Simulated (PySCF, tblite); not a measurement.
# C₅H₉BF₂Ge: geometry, infrared bands and NMR shifts

What infrared bands and NMR shifts should C₅H₉BF₂Ge (`FB(F)[CH2][GeH]1[CH2]C=C[CH2]1`) show?

Computed with tblite 0.8.0 and PySCF 2.14.0, with density-fitted response routines of our own, on a single molecule in the gas phase. Atoms are numbered from 0 throughout.

### Step 1. The starting structure

18 atoms, charge 0, multiplicity 1; geometry from: force field or distance geometry start.

Bonds of the start (Å): F0–B1 1.45, B1–F2 1.45, B1–C3 1.60, C3–Ge4 1.91, Ge4–C5 1.96, C5–C6 1.47, C6–C7 1.28, C7–C8 1.46, C8–Ge4 1.95, C3–H9 1.11, C3–H10 1.13, Ge4–H11 1.54, C5–H12 1.10, C5–H13 1.11, C6–H14 1.13, C7–H15 1.15, C8–H16 1.11, C8–H17 1.10.

### Step 2. Geometry optimisation with GFN2-xTB

Job settings and geometry (Å):

```
{"job": {"kind": "relax", "xc": "GFN2-xTB", "basis": "xTB"}, "charge": 0, "multiplicity": 1}
F      2.902800     1.926300    -0.410400
B      2.975600     0.563400     0.088200
F      4.234700    -0.118900    -0.166500
C      1.684100    -0.376100     0.123200
Ge     0.197300     0.531100    -0.656800
C     -0.970500    -0.661500    -1.683000
C     -1.899100    -1.016200    -0.602100
C     -2.015000    -0.281800     0.436600
C     -1.235600     0.941300     0.593000
H      1.924100    -1.259800    -0.504000
H      1.450400    -0.708300     1.182400
H      0.585900     1.752100    -1.508700
H     -1.457000    -0.138800    -2.519700
H     -0.402700    -1.524600    -2.086600
H     -2.509000    -1.964800    -0.718700
H     -2.747700    -0.566200     1.279200
H     -1.864600     1.799800     0.264000
H     -0.862500     1.109300     1.613400
```

Run with:

```
$ OMP_NUM_THREADS=1 python probes_run.py task.json out
```

One launch serves the whole session: the jobs run in the order shown.

Log:

```text
step      E/eV     max force
  0    -759.82736    4.657
  1    -760.55187    3.292
  2    -760.86344    1.618
  3    -760.95440    0.895
  4    -761.00990    0.647
  5    -761.03648    0.510
  6    -761.06071    0.423
  7    -761.07406    0.406
  8    -761.09099    0.511
  9    -761.10375    0.398
 10    -761.11448    0.333
 11    -761.12192    0.258
 12    -761.12721    0.224
 13    -761.13114    0.194
 14    -761.13461    0.225
 15    -761.13774    0.230
 16    -761.14004    0.131
 17    -761.14143    0.078
 18    -761.14260    0.105
 19    -761.14404    0.149
 20    -761.14572    0.150
 21    -761.14721    0.087
 22    -761.14823    0.068
 23    -761.14904    0.064
 24    -761.15009    0.097
 25    -761.15159    0.113
 26    -761.15332    0.103
 27    -761.15491    0.088
 28    -761.15623    0.081
 29    -761.15736    0.073
 30    -761.15832    0.062
 31    -761.15906    0.056
 32    -761.15969    0.056
 33    -761.16039    0.061
 34    -761.16129    0.082
 35    -761.16232    0.075
 36    -761.16326    0.065
 37    -761.16401    0.062
 38    -761.16476    0.070
 39    -761.16593    0.106
 40    -761.16792    0.125
 41    -761.17069    0.141
 42    -761.17353    0.150
 43    -761.17594    0.121
 44    -761.17708    0.173
 45    -761.17727    0.273
 46    -761.18038    0.135
 47    -761.18213    0.089
 48    -761.18670    0.104
 49    -761.18856    0.212
 50    -761.19138    0.160
 51    -761.19439    0.086
 52    -761.19649    0.088
 53    -761.19718    0.216
 54    -761.19930    0.137
 55    -761.20120    0.116
 56    -761.20576    0.254
 57    -761.20673    0.090
 58    -761.20786    0.081
 59    -761.20992    0.238
 60    -761.21094    0.094
 61    -761.21186    0.075
 62    -761.21303    0.115
 63    -761.21364    0.072
 64    -761.21445    0.055
 65    -761.21538    0.072
 66    -761.21628    0.073
 67    -761.21707    0.075
 68    -761.21811    0.075
 69    -761.21920    0.103
 70    -761.22035    0.111
 71    -761.22162    0.098
 72    -761.22321    0.079
 73    -761.22458    0.073
 74    -761.22616    0.090
 75    -761.22715    0.081
 76    -761.22744    0.167
 77    -761.22826    0.076
 78    -761.22867    0.054
 79    -761.22926    0.062
 80    -761.22942    0.045
 81    -761.22970    0.050
 82    -761.23010    0.049
 83    -761.23026    0.037
 84    -761.23043    0.025
 85    -761.23055    0.024
 86    -761.23071    0.031
 87    -761.23099    0.053
 88    -761.23148    0.069
 89    -761.23224    0.073
 90    -761.23298    0.115
 91    -761.23337    0.118
 92    -761.23425    0.056
 93    -761.23484    0.066
 94    -761.23532    0.066
 95    -761.23574    0.054
 96    -761.23621    0.065
 97    -761.23686    0.059
 98    -761.23690    0.186
 99    -761.23819    0.063
100    -761.23882    0.048
101    -761.23932    0.121
102    -761.23980    0.040
103    -761.24000    0.039
104    -761.24050    0.108
105    -761.24088    0.041
106    -761.24109    0.031
107    -761.24138    0.031
108    -761.24159    0.034
109    -761.24190    0.037
110    -761.24225    0.043
111    -761.24264    0.045
112    -761.24311    0.054
113    -761.24366    0.057
114    -761.24422    0.071
115    -761.24473    0.073
116    -761.24546    0.058
117    -761.24720    0.103
118    -761.24902    0.115
119    -761.25163    0.159
120    -761.25342    0.146
121    -761.25494    0.178
122    -761.25670    0.098
123    -761.25886    0.105
124    -761.26139    0.170
125    -761.26261    0.172
126    -761.26425    0.130
127    -761.26551    0.101
128    -761.26727    0.078
129    -761.26855    0.067
130    -761.26988    0.059
131    -761.27061    0.059
132    -761.27127    0.058
133    -761.27190    0.050
134    -761.27254    0.072
135    -761.27288    0.096
136    -761.27368    0.042
137    -761.27432    0.043
138    -761.27493    0.042
139    -761.27527    0.036
140    -761.27561    0.068
141    -761.27595    0.089
142    -761.27649    0.087
143    -761.27712    0.082
144    -761.27772    0.050
145    -761.27817    0.040
146    -761.27848    0.038
147    -761.27875    0.045
148    -761.27905    0.048
149    -761.27938    0.049
150    -761.27978    0.047
151    -761.28022    0.040
152    -761.28065    0.044
153    -761.28113    0.048
154    -761.28151    0.042
155    -761.28184    0.053
156    -761.28203    0.033
157    -761.28222    0.053
158    -761.28247    0.043
159    -761.28299    0.046
160    -761.28342    0.039
161    -761.28371    0.027
162    -761.28384    0.023
163    -761.28392    0.028
164    -761.28400    0.038
165    -761.28410    0.019
166    -761.28416    0.020
167    -761.28420    0.018
168    -761.28425    0.020
169    -761.28429    0.022
170    -761.28434    0.016
171    -761.28438    0.017
172    -761.28441    0.019
173    -761.28444    0.024
174    -761.28448    0.023
175    -761.28454    0.021
176    -761.28460    0.018
177    -761.28467    0.018
178    -761.28474    0.021
179    -761.28484    0.023
180    -761.28497    0.032
181    -761.28513    0.031
182    -761.28527    0.028
183    -761.28537    0.028
184    -761.28546    0.024
185    -761.28554    0.021
186    -761.28562    0.024
187    -761.28570    0.018
188    -761.28575    0.028
189    -761.28578    0.014
190    -761.28581    0.015
191    -761.28584    0.023
192    -761.28586    0.024
193    -761.28588    0.022
194    -761.28591    0.021
195    -761.28595    0.017
196    -761.28600    0.018
197    -761.28604    0.014
198    -761.28609    0.014
199    -761.28612    0.014
200    -761.28616    0.014
201    -761.28619    0.020
202    -761.28622    0.015
203    -761.28626    0.020
204    -761.28631    0.020
205    -761.28637    0.022
206    -761.28643    0.022
207    -761.28650    0.028
208    -761.28659    0.036
209    -761.28670    0.041
210    -761.28682    0.034
211    -761.28694    0.025
212    -761.28703    0.020
213    -761.28710    0.025
214    -761.28716    0.021
215    -761.28724    0.017
216    -761.28730    0.016
217    -761.28735    0.013
218    -761.28738    0.010
```

The steps of the relaxation: (not every step is listed)

```tsv
step	energy from step 0 (eV)	largest force (eV/Å)
0	0.0000	4.6574
1	-0.7245	3.2917
2	-1.0361	1.6177
3	-1.1270	0.8954
4	-1.1825	0.6471
5	-1.2091	0.5099
6	-1.2333	0.4234
7	-1.2467	0.4064
8	-1.2636	0.5109
28	-1.3289	0.0809
48	-1.3593	0.1040
68	-1.3908	0.0749
88	-1.4041	0.0690
108	-1.4142	0.0342
128	-1.4399	0.0783
148	-1.4517	0.0484
168	-1.4569	0.0197
188	-1.4584	0.0277
208	-1.4592	0.0361
213	-1.4597	0.0255
214	-1.4598	0.0206
215	-1.4599	0.0170
216	-1.4599	0.0163
217	-1.4600	0.0128
218	-1.4600	0.0104
```

Close pairs (by a distance rule), those that changed most:

```tsv
bond	before (Å)	after (Å)	change (Å)
B1–F2	1.455	1.321	-0.133
F0–B1	1.453	1.323	-0.130
C3–Ge4	1.908	2.014	+0.106
C7–H15	1.152	1.081	-0.071
B1–C3	1.597	1.545	-0.053
C6–H14	1.134	1.081	-0.053
C3–H10	1.134	1.088	-0.047
C6–C7	1.277	1.323	+0.046
```

The end geometry stands in the next job.

### Step 3. Vibrational analysis with GFN2-xTB

Job settings and geometry (Å):

```
{"job": {"kind": "ir", "xc": "GFN2-xTB", "basis": "xTB"}, "charge": 0, "multiplicity": 1}
F      2.466134     1.104976     1.624992
B      2.725605     0.715717     0.387123
F      3.593045     1.488484    -0.242343
C      1.969546    -0.445830    -0.294817
Ge     0.261448     0.347918    -1.007962
C     -1.038503    -1.078245    -1.522614
C     -2.109844    -0.945657    -0.481098
C     -2.070435     0.026309     0.415501
C     -0.951254     1.025744     0.416389
H      2.515325    -0.888942    -1.123120
H      1.674085    -1.227847     0.401076
H      0.592005     1.341121    -2.107442
H     -1.460038    -0.924664    -2.516229
H     -0.613992    -2.082889    -1.507698
H     -2.910363    -1.672054    -0.494381
H     -2.838497     0.133205     1.168898
H     -1.340446     2.024147     0.211331
H     -0.472582     1.064827     1.395978
```

Log:

```text
mode    cm-1     km/mol
  1      28.6      0.54
  2      32.1      0.25
  3      51.4      1.05
  4      71.6      0.66
  5     127.8      1.03
  6     146.5      0.36
  7     300.9      0.82
  8     344.8     14.68
  9     352.1      0.10
 10     422.7     29.86
 11     480.2      2.62
 12     525.6     14.63
 13     551.9     53.70
 14     570.0     79.84
 15     599.7     73.28
 16     626.1     35.11
 17     676.2    130.35
 18     746.4     15.77
 19     763.4     37.72
 20     767.5     53.51
 21     788.3     44.63
 22     798.1      4.97
 23     906.4      0.03
 24     960.8      5.57
 25     976.6     34.06
 26    1006.9     14.44
 27    1059.5    153.44
 28    1078.7      9.40
 29    1092.5     10.36
 30    1125.5     15.10
 31    1190.6      0.92
 32    1218.5      6.40
 33    1258.4    345.14
 34    1272.4    542.52
 35    1316.4     15.32
 36    1420.4     39.43
 37    1431.4      3.88
 38    1438.4      7.97
 39    1709.0     20.54
 40    1891.2    443.55
 41    2949.1     35.74
 42    2951.9     22.32
 43    2969.8      6.13
 44    2973.5     38.23
 45    3000.0     16.94
 46    3014.2     14.17
 47    3053.8     19.69
 48    3068.9     96.82
```

The strongest bands and the atoms that carry them (share of the mass-weighted mode):

```tsv
cm⁻¹	km/mol	atoms
570	79.8	H11 38 %, B1 14 %
600	73.3	C3 31 %, H11 25 %, B1 22 %
676	130.3	H14 20 %, H15 20 %, H11 12 %
1060	153.4	H10 40 %, H9 30 %, C3 18 %
1258	345.1	B1 71 %, F0 17 %
1272	542.5	B1 70 %, F2 15 %
1891	443.6	H11 99 %
3069	96.8	H14 47 %, H15 44 %
```

### Step 4. Shielding tensors: PBE0/pcSseg-1

Same as in step 3 but for these lines:

```diff
@@ -1,2 +1,2 @@
-{"job": {"kind": "ir", "xc": "GFN2-xTB", "basis": "xTB"}, "charge": 0, "multiplicity": 1}
+{"job": {"kind": "nmr", "xc": "PBE0", "basis": "pcSseg-1"}, "charge": 0, "multiplicity": 1}
 F      2.466134     1.104976     1.624992
```

With the program's defaults for keys left out, this is: GIAO PBE0/pcSseg-1 NMR shielding, non-relativistic, gas phase.

Log:

```text
coarse grid: 71344 points
cycle   1  E = -2496.4881573327  dE =  3.681e-01  |g| = 1.112e+00  |ddm| = 3.939e+00
cycle   2  E = -2496.4070044544  dE =  8.115e-02  |g| = 1.298e+00  |ddm| = 1.307e+00
cycle   3  E = -2496.6300698646  dE = -2.231e-01  |g| = 1.093e-01  |ddm| = 8.102e-01
cycle   4  E = -2496.6316510274  dE = -1.581e-03  |g| = 5.272e-02  |ddm| = 9.515e-02
cycle   5  E = -2496.6321429703  dE = -4.919e-04  |g| = 6.097e-03  |ddm| = 3.589e-02
cycle   6  E = -2496.6321521352  dE = -9.165e-06  |g| = 1.378e-03  |ddm| = 8.545e-03
final grid: 151848 points
cycle   7  E = -2496.6322029474  dE = -2.919e-08  |g| = 1.551e-03  |ddm| = 4.276e-03
cycle   8  E = -2496.6322023674  dE =  5.800e-07  |g| = 2.276e-03  |ddm| = 3.641e-03
cycle   9  E = -2496.6322035150  dE = -1.148e-06  |g| = 3.234e-04  |ddm| = 2.052e-03
cycle  10  E = -2496.6322035426  dE = -2.751e-08  |g| = 7.721e-05  |ddm| = 3.642e-04
cycle  11  E = -2496.6322035435  dE = -9.404e-10  |g| = 4.474e-06  |ddm| = 5.140e-05
converged SCF energy = -2496.6322035435

GIAO shielding tensors (ppm)
atom      isotropic    diamagn.    paramagn.     s11        s22        s33       span
  0 F      245.986     469.964    -223.977     77.871    300.026    360.062    282.190
  1 B       71.528     193.261    -121.733     38.040     80.935     95.610     57.570
  2 F      244.958     464.381    -219.423     78.019    296.456    360.398    282.379
  3 C      184.303     258.361     -74.058    171.838    186.761    194.312     22.474
  4 Ge    1365.158    2756.499   -1391.341   1276.589   1390.712   1428.174    151.586
  5 C      162.574     253.263     -90.689    149.839    155.233    182.649     32.809
  6 C       49.157     255.816    -206.659    -57.265     63.953    140.782    198.047
  7 C       48.536     255.576    -207.040    -57.738     63.255    140.090    197.829
  8 C      165.386     251.888     -86.502    153.496    156.315    186.347     32.852
  9 H       31.068      30.235       0.832     25.882     28.374     38.948     13.066
 10 H       31.201      33.774      -2.573     26.393     29.349     37.860     11.467
 11 H       26.729      30.312      -3.583     20.091     21.691     38.406     18.316
 12 H       29.685      30.320      -0.635     24.486     26.913     37.656     13.170
 13 H       29.958      31.837      -1.879     24.867     28.196     36.811     11.943
 14 H       25.549      30.145      -4.595     22.741     26.495     27.411      4.670
 15 H       25.511      30.510      -4.999     22.680     26.618     27.236      4.556
 16 H       29.789      30.766      -0.977     24.549     27.055     37.764     13.215
 17 H       29.744      32.596      -2.852     23.873     28.951     36.408     12.535
```

Run time: 51 s. Hardware: 1 thread of Arm Neoverse V1, shared host; peak memory 0.94 GiB.

The references, computed at this level on geometries of the same kind, shield at (ppm): 1H TMS 31.72, 13C TMS 186.9, 19F CFCl3 170.9, 11B BF3·OEt2 100.1, 73Ge GeMe4 1331. Their shielding less the atom's gives the shift. The references are single molecules in the gas phase, so shifts against H2O, NH3, PH3, H3PO4 or CFCl3 are not on the usual liquid scales and can be off by tens of ppm. Atoms listed in one row are averaged.

```tsv
atoms	environment	σ (ppm)	δ (ppm)
C6, C7	alkene CH	48.8	138.1
C5, C8	allylic sp3 CH2 bonded to Ge	164.0	22.9
C3	sp3 CH2 bonded to B and Ge	184.3	2.6
H14, H15	hydrogen on an alkene CH	25.53	6.19
H11	hydrogen on a germanium bonded to 3 C, in a 5-membered ring	26.73	4.99
H12, H16	hydrogen on an allylic sp3 CH2 bonded to Ge	29.74	1.98
H13, H17	hydrogen on an allylic sp3 CH2 bonded to Ge	29.85	1.87
H9, H10	hydrogen on an sp3 CH2 bonded to B and Ge	31.13	0.58
F0, F2	fluorine bonded to B	245.5	-74.5
B1	boron bonded to C, 2 F	71.5	28.5
Ge4	germanium bonded to 3 C, H, in a 5-membered ring	1365	-34
```

The run also stored atomic charges by several schemes (e):

```tsv
atoms	Mulliken	IAO	Hirshfeld	ESP fit
F0, F2	-0.30	-0.32	-0.15	-0.30
B1	0.79	0.71	0.29	0.71
C3	-0.70	-0.69	-0.23	-0.66
Ge4	0.54	0.78	0.39	0.35
C5, C8	-0.44	-0.51	-0.15	-0.09
C6, C7	-0.15	-0.16	-0.06	-0.19
```

Mayer bond orders: F0–B1 1.09, B1–F2 1.11, B1–C3 0.99, C3–Ge4 0.94, Ge4–C5 0.95, C5–C6 1.01, C6–C7 1.91, C7–C8 1.01, C8–Ge4 0.95.

Ring of atoms Ge4, C5, C6, C7, C8: NICS(0) -3.0, NICS(1) -3.3, NICS(1)zz -2.2 ppm (means of both faces).

### Step 5. What came out

| quantity | value |
| --- | --- |
| strongest single infrared mode (GFN2-xTB) | 1272 cm⁻¹, 543 km/mol |
| zero-point energy (GFN2-xTB) | 80.2 kcal/mol |
| 13C shifts against TMS (PBE0/pcSseg-1, means over atoms taken as alike) | 138.1, 22.9, 2.6 ppm |
| 1H shifts against TMS (PBE0/pcSseg-1, means over atoms taken as alike) | 6.19, 4.99, 1.98, 1.87, 0.58 ppm |
| 19F shifts against CFCl3 (PBE0/pcSseg-1, means over atoms taken as alike) | -74.5 ppm |
| 11B shifts against BF3·OEt2 (PBE0/pcSseg-1) | 28.5 ppm |
| 73Ge shifts against GeMe4 (PBE0/pcSseg-1) | -34 ppm |

**Reading.** Relaxing lowered the energy by 1.460 eV in 218 steps; the close pair that moved most is B1–F2, from 1.455 to 1.321 Å. All 48 modes are real, so the xTB geometry is a minimum. The strongest single mode, at 1272 cm⁻¹, moves mainly B1. GFN2-xTB is a fitted tight-binding method: band positions and strengths are rough. Its intensities can rank the bands wrongly. The most deshielded carbon is C6, C7 (mean) (alkene CH), at 138.1 ppm: as expected for a trigonal carbon in a double bond. The most deshielded hydrogen is H14, H15 (mean) (hydrogen on an alkene CH), at 6.19 ppm: olefinic region. At PBE0/pcSseg-1: The largest span, 282 ppm, is at F0, F2, where the paramagnetic term is -222 ppm. Spin-orbit coupling is left out, which matters for shieldings and couplings at and beside the heavy atoms.
